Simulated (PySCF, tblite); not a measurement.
# BGeH6NO: infrared bands, NMR shifts, spin-spin couplings, electronic excitations and core binding energies in gas and solvents, part 3 of 3

tblite 0.8.0 and PySCF 2.14.0. Atoms count from 0. Earlier steps stand in the parts before.

### Step 10. Shielding tensors: PBE0/pcSseg-1 in acetonitrile

The job: settings as JSON, then the geometry in Å.

```
{"job": {"kind": "nmr", "xc": "PBE0", "basis": "pcSseg-1", "solvent": "acetonitrile", "pop": true}, "charge": 0, "multiplicity": 1}
N      1.570782    -0.499532     0.264585
B      1.070731     0.481564    -0.611200
O     -0.253935     0.792558    -0.736540
Ge    -1.657924     0.103194     0.121892
H      1.010307    -1.072159     0.882547
H      2.559988    -0.695548     0.322669
H      1.860717     1.094110    -1.299458
H     -1.737705    -1.407107    -0.175777
H     -1.484548     0.335178     1.635943
H     -2.877866     0.850364    -0.426551
```

With the program's defaults for keys left out, this is: GIAO PBE0/pcSseg-1 NMR shielding, non-relativistic, IEF-PCM acetonitrile.

The program printed:

```text
coarse grid: 37728 points
cycle   1  E = -2234.7175280137  dE = -4.003e-01  |g| = 1.128e+00  |ddm| = 2.780e+00
cycle   2  E = -2234.4890548901  dE =  2.285e-01  |g| = 1.553e+00  |ddm| = 1.535e+00
cycle   3  E = -2234.8484414278  dE = -3.594e-01  |g| = 2.694e-01  |ddm| = 1.122e+00
cycle   4  E = -2234.8601354684  dE = -1.169e-02  |g| = 7.451e-02  |ddm| = 1.736e-01
cycle   5  E = -2234.8608688613  dE = -7.334e-04  |g| = 1.599e-02  |ddm| = 4.693e-02
cycle   6  E = -2234.8609184328  dE = -4.957e-05  |g| = 4.775e-03  |ddm| = 1.034e-02
cycle   7  E = -2234.8609218507  dE = -3.418e-06  |g| = 4.457e-04  |ddm| = 3.015e-03
final grid: 78680 points
cycle   8  E = -2234.8609458993  dE = -1.368e-08  |g| = 5.575e-04  |ddm| = 1.167e-03
cycle   9  E = -2234.8609458380  dE =  6.127e-08  |g| = 8.338e-04  |ddm| = 8.880e-04
cycle  10  E = -2234.8609459470  dE = -1.090e-07  |g| = 1.060e-04  |ddm| = 5.100e-04
cycle  11  E = -2234.8609459486  dE = -1.611e-09  |g| = 1.268e-05  |ddm| = 5.927e-05
cycle  12  E = -2234.8609459486  dE = -1.955e-11  |g| = 2.153e-06  |ddm| = 1.022e-05
converged SCF energy = -2234.8609459486

GIAO shielding tensors (ppm)
atom      isotropic    diamagn.    paramagn.     s11        s22        s33       span
  0 N      180.298     321.120    -140.822    104.403    205.582    230.909    126.507
  1 B       74.576     195.499    -120.924     47.357     78.703     97.666     50.309
  2 O      251.211     400.647    -149.436    145.255    243.856    364.520    219.265
  3 Ge    1428.866    2756.692   -1327.826   1321.355   1334.049   1631.192    309.837
  4 H       28.253      33.030      -4.777     22.436     26.847     35.476     13.041
  5 H       27.878      29.700      -1.822     23.011     24.118     36.505     13.494
  6 H       27.035      29.725      -2.691     24.013     26.830     30.260      6.247
  7 H       26.047      28.622      -2.575     19.945     22.233     35.962     16.016
  8 H       26.047      28.629      -2.582     19.947     22.246     35.948     16.001
  9 H       26.239      27.484      -1.245     19.908     21.905     36.904     16.996
```

It took 26 s on 1 thread of Intel Xeon at 2.50GHz, shared host; peak memory 0.68 GiB.

This run: δ N0 88.2, B1 26.8, O2 91.8, Ge3 -100, H7 5.13, H6 4.21 ppm (means over like atoms).

### Step 11. Shielding tensors: PBE0/pcSseg-1 in dimethylsulfoxide

The job, as its differences from that of step 10:

```diff
@@ -1,2 +1,2 @@
-{"job": {"kind": "nmr", "xc": "PBE0", "basis": "pcSseg-1", "solvent": "acetonitrile", "pop": true}, "charge": 0, "multiplicity": 1}
+{"job": {"kind": "nmr", "xc": "PBE0", "basis": "pcSseg-1", "solvent": "dimethylsulfoxide", "pop": false}, "charge": 0, "multiplicity": 1}
 N      1.570782    -0.499532     0.264585
```

With the program's defaults for keys left out, this is: GIAO PBE0/pcSseg-1 NMR shielding, non-relativistic, IEF-PCM dimethylsulfoxide.

The program printed:

```text
coarse grid: 37728 points
cycle   1  E = -2234.7176836066  dE = -4.005e-01  |g| = 1.128e+00  |ddm| = 2.780e+00
cycle   2  E = -2234.4897394248  dE =  2.279e-01  |g| = 1.552e+00  |ddm| = 1.534e+00
cycle   3  E = -2234.8485677237  dE = -3.588e-01  |g| = 2.690e-01  |ddm| = 1.121e+00
cycle   4  E = -2234.8602251688  dE = -1.166e-02  |g| = 7.445e-02  |ddm| = 1.733e-01
cycle   5  E = -2234.8609571400  dE = -7.320e-04  |g| = 1.596e-02  |ddm| = 4.687e-02
cycle   6  E = -2234.8610065250  dE = -4.938e-05  |g| = 4.768e-03  |ddm| = 1.032e-02
cycle   7  E = -2234.8610099333  dE = -3.408e-06  |g| = 4.449e-04  |ddm| = 3.013e-03
final grid: 78680 points
cycle   8  E = -2234.8610339839  dE = -1.389e-08  |g| = 5.557e-04  |ddm| = 1.167e-03
cycle   9  E = -2234.8610339233  dE =  6.066e-08  |g| = 8.303e-04  |ddm| = 8.850e-04
cycle  10  E = -2234.8610340314  dE = -1.081e-07  |g| = 1.057e-04  |ddm| = 5.080e-04
cycle  11  E = -2234.8610340330  dE = -1.602e-09  |g| = 1.266e-05  |ddm| = 5.909e-05
cycle  12  E = -2234.8610340330  dE = -2.683e-11  |g| = 2.164e-06  |ddm| = 1.020e-05
converged SCF energy = -2234.8610340330

GIAO shielding tensors (ppm)
atom      isotropic    diamagn.    paramagn.     s11        s22        s33       span
  0 N      180.241     321.127    -140.885    104.237    205.618    230.870    126.633
  1 B       74.579     195.500    -120.921     47.332     78.746     97.660     50.328
  2 O      251.253     400.666    -149.413    145.326    243.873    364.560    219.234
  3 Ge    1428.756    2756.690   -1327.935   1321.298   1333.885   1631.084    309.786
  4 H       28.244      33.023      -4.779     22.426     26.836     35.470     13.044
  5 H       27.871      29.694      -1.823     23.005     24.109     36.497     13.492
  6 H       27.037      29.731      -2.694     24.016     26.833     30.261      6.245
  7 H       26.045      28.619      -2.574     19.944     22.231     35.960     16.016
  8 H       26.046      28.626      -2.580     19.946     22.244     35.947     16.001
  9 H       26.239      27.484      -1.245     19.908     21.906     36.903     16.995
```

Run time: 22 s. Hardware: 1 thread of Intel Xeon at 2.50GHz, shared host; peak memory 0.68 GiB.

Key values: δ N0 88.3, B1 26.8, O2 91.8, Ge3 -100, H7 5.13, H6 4.20 ppm (means over like atoms).

### Step 12. TDDFT and polarisability: wB97X-D/def2-SVPD in acetonitrile

The job, as its differences from that of step 11:

```diff
@@ -1,2 +1,2 @@
-{"job": {"kind": "nmr", "xc": "PBE0", "basis": "pcSseg-1", "solvent": "dimethylsulfoxide", "pop": false}, "charge": 0, "multiplicity": 1}
+{"job": {"kind": "uv", "xc": "wB97X-D", "basis": "def2-SVPD", "solvent": "acetonitrile", "nstates": 6, "ntriplets": 0}, "charge": 0, "multiplicity": 1}
 N      1.570782    -0.499532     0.264585
```

Method: TDDFT wB97X-D/def2-SVPD, vertical, IEF-PCM acetonitrile (non-equilibrium linear response), core orbitals frozen in the response.

The program printed:

```text
coarse grid: 37728 points
cycle   1  E = -2235.0746407106  dE = -3.633e-01  |g| = 7.998e-01  |ddm| = 3.862e+00
cycle   2  E = -2235.0245540516  dE =  5.009e-02  |g| = 9.947e-01  |ddm| = 2.011e+00
cycle   3  E = -2235.1922924651  dE = -1.677e-01  |g| = 8.140e-02  |ddm| = 1.077e+00
cycle   4  E = -2235.1933795094  dE = -1.087e-03  |g| = 4.143e-02  |ddm| = 1.502e-01
cycle   5  E = -2235.1937095298  dE = -3.300e-04  |g| = 4.469e-03  |ddm| = 5.559e-02
cycle   6  E = -2235.1937169054  dE = -7.376e-06  |g| = 1.655e-03  |ddm| = 1.545e-02
final grid: 78680 points
cycle   7  E = -2235.1932895621  dE = -1.049e-06  |g| = 1.494e-03  |ddm| = 9.700e-03
cycle   8  E = -2235.1932896366  dE = -7.454e-08  |g| = 1.438e-03  |ddm| = 2.718e-03
cycle   9  E = -2235.1932899347  dE = -2.981e-07  |g| = 9.252e-05  |ddm| = 1.416e-03
cycle  10  E = -2235.1932899380  dE = -3.307e-09  |g| = 6.160e-05  |ddm| = 2.759e-04
cycle  11  E = -2235.1932899391  dE = -1.049e-09  |g| = 2.161e-05  |ddm| = 1.624e-04
cycle  12  E = -2235.1932899392  dE = -1.078e-10  |g| = 3.966e-06  |ddm| = 4.433e-05
converged SCF energy = -2235.1932899392

Static polarisability (au): isotropic 74.791, principal 67.564 75.545 81.263

Singlet excitations
state   eV       nm        f      main configurations
  1   7.2254    171.6   0.03289   H->L 0.79
  2   7.7334    160.3   0.04077   H->L+1 0.44, H-2->L+1 0.15, H->L+2 0.14
  3   7.8341    158.3   0.04874   H-1->L 0.47, H-1->L+1 0.32
  4   8.1559    152.0   0.13829   H->L+3 0.83
  5   8.2723    149.9   0.02167   H-1->L+3 0.76
  6   8.2960    149.5   0.02477   H-2->L 0.39, H->L+1 0.25, H->L+2 0.15
```

Run time: 34 s. Hardware: 1 thread of Intel Xeon at 2.50GHz, shared host; peak memory 0.71 GiB.

In short: HOMO -9.80 eV, LUMO 1.73 eV; lowest singlet 7.23 eV.

### Step 13. Side by side: NMR shifts

Shifts (ppm), means over like atoms, with basis size and wall time:

```
                               run    H7    H6    H4    N0    B1    O2   Ge3  functions  time
                     PBE0/pcSseg-1  5.08  4.42  2.52  81.2  26.5  86.4  -107        122  36 s
                    B97-2/pcSseg-2  5.05  4.38  2.55  74.0  26.1  83.9  -110        255  68 s
     PBE0/pcSseg-1 in acetonitrile  5.13  4.21  3.17  88.2  26.8  91.8  -100        122  26 s
PBE0/pcSseg-1 in dimethylsulfoxide  5.13  4.20  3.18  88.3  26.8  91.8  -100        122  22 s
```

The continuum's effect on the ground state:

```
          solvent      ε  polarisation energy (Eh)  μ (D)
     acetonitrile  35.69                   -0.0085   3.33
dimethylsulfoxide  46.83                   -0.0086   3.34
```

### Step 14. Comparing the runs: electronic excitations

Excitations and ground-state properties, with basis size and wall time:

```
                              run  lowest singlet (eV)  brightest (eV)      f  gap (eV)  α (Å³)  μ (D)  functions     time
                wB97X-D/def2-SVPD                 7.12            8.35  0.112     11.48    8.51   2.44        149  2.1 min
wB97X-D/def2-SVPD in acetonitrile                 7.23            8.16  0.138     11.54   11.08   3.27        149     34 s
```

### Step 15. Summary of results

The summary covers parts 1 to 3.

| quantity | value |
| --- | --- |
| strongest single infrared mode (GFN2-xTB) | 1966 cm⁻¹, 570 km/mol |
| zero-point energy (GFN2-xTB) | 40.1 kcal/mol |
| point group | Cs |
| rotational constants (main isotopes) | 13.30, 2.42, 2.10 GHz |
| ¹H shifts against TMS (PBE0/pcSseg-1, means over atoms taken as alike) | 5.08, 4.42, 2.52 ppm |
| ¹⁵N shifts against NH3 (PBE0/pcSseg-1) | 81.2 ppm |
| ¹¹B shifts against BF3·OEt2 (PBE0/pcSseg-1) | 26.5 ppm |
| ¹⁷O shifts against H2O (PBE0/pcSseg-1) | 86.4 ppm |
| ⁷³Ge shifts against GeMe4 (PBE0/pcSseg-1) | -107 ppm |
| surface potential, least and greatest | -1.50 V and 1.73 V |
| largest coupling of the table (B3LYP/pcSseg-1+pcJ-1) | ¹J(B,H) B1–H6, 161.1 Hz |
| lowest singlet (wB97X-D/def2-SVPD) | 7.12 eV (174 nm), f = 0.026 |
| brightest single state of those computed | state 8, 8.35 eV, f = 0.112 |
| lowest triplet | 6.94 eV |
| vertical ionisation energy (ΔSCF) | 10.25 eV |
| N1s binding energies, SCAN/pcX-2 | N0 405.09 eV |
| B1s binding energies, SCAN/pcX-2 | B1 196.30 eV |
| O1s binding energies, SCAN/pcX-2 | O2 537.51 eV |
| range of the shift of Ge3 (PBE0/pcSseg-1 runs) | -107 to -100 ppm |
| range of the lowest singlet | 7.12 to 7.23 eV |

What this shows: Over 48 steps the energy fell by 1.033 eV; of the close pairs, N0–B1 changed most, 1.523 to 1.393 Å (GFN2-xTB). All 24 modes are real, so the xTB geometry is a minimum. The strongest single mode, at 1966 cm⁻¹, moves mainly H8 and H7. GFN2-xTB is a fitted tight-binding method: band positions and strengths are rough. Its intensities can rank the bands wrongly. At PBE0/pcSseg-1: The widest tensor belongs to Ge3: span 313 ppm, with a paramagnetic part of -1320 ppm. In the run at B3LYP/pcSseg-1+pcJ-1, the largest coupling of the table is B1–H6, 161.1 Hz, of which the Fermi-contact term gives 160.7 Hz. Couplings across rotatable bonds belong to this one conformer; where others are populated, the observed values are averages. The first singlet state (HOMO→LUMO 0.52, HOMO→LUMO+1 0.33) lies at 7.12 eV and is weak; of the 10 states computed, the strongest absorption comes from state 8 at 8.35 eV. The lowest triplet lies 0.18 eV below the lowest singlet (triplets in Tamm-Dancoff, singlets in full TDDFT). The orbital energy would give 9.86 eV for ionisation, ΔSCF gives 10.25 eV. At one level, PBE0/pcSseg-1: Across the 3 runs the shift of Ge3 moves most, between -107 (PBE0/pcSseg-1) and -100 ppm (PBE0/pcSseg-1 in dimethylsulfoxide). The continuum holds electrostatics alone: no hydrogen bonds to the solvent, and the gas-phase geometry is kept. The lowest singlet runs from 7.12 eV (wB97X-D/def2-SVPD) to 7.23 eV (wB97X-D/def2-SVPD in acetonitrile), while the orbital gap spans 11.48 to 11.54 eV. The lowest state need not be the same one in every run. The runs solved for a few states only, so the brightest column depends on that window. Spin-orbit coupling is left out, which matters for shieldings and couplings at and beside the heavy atoms.
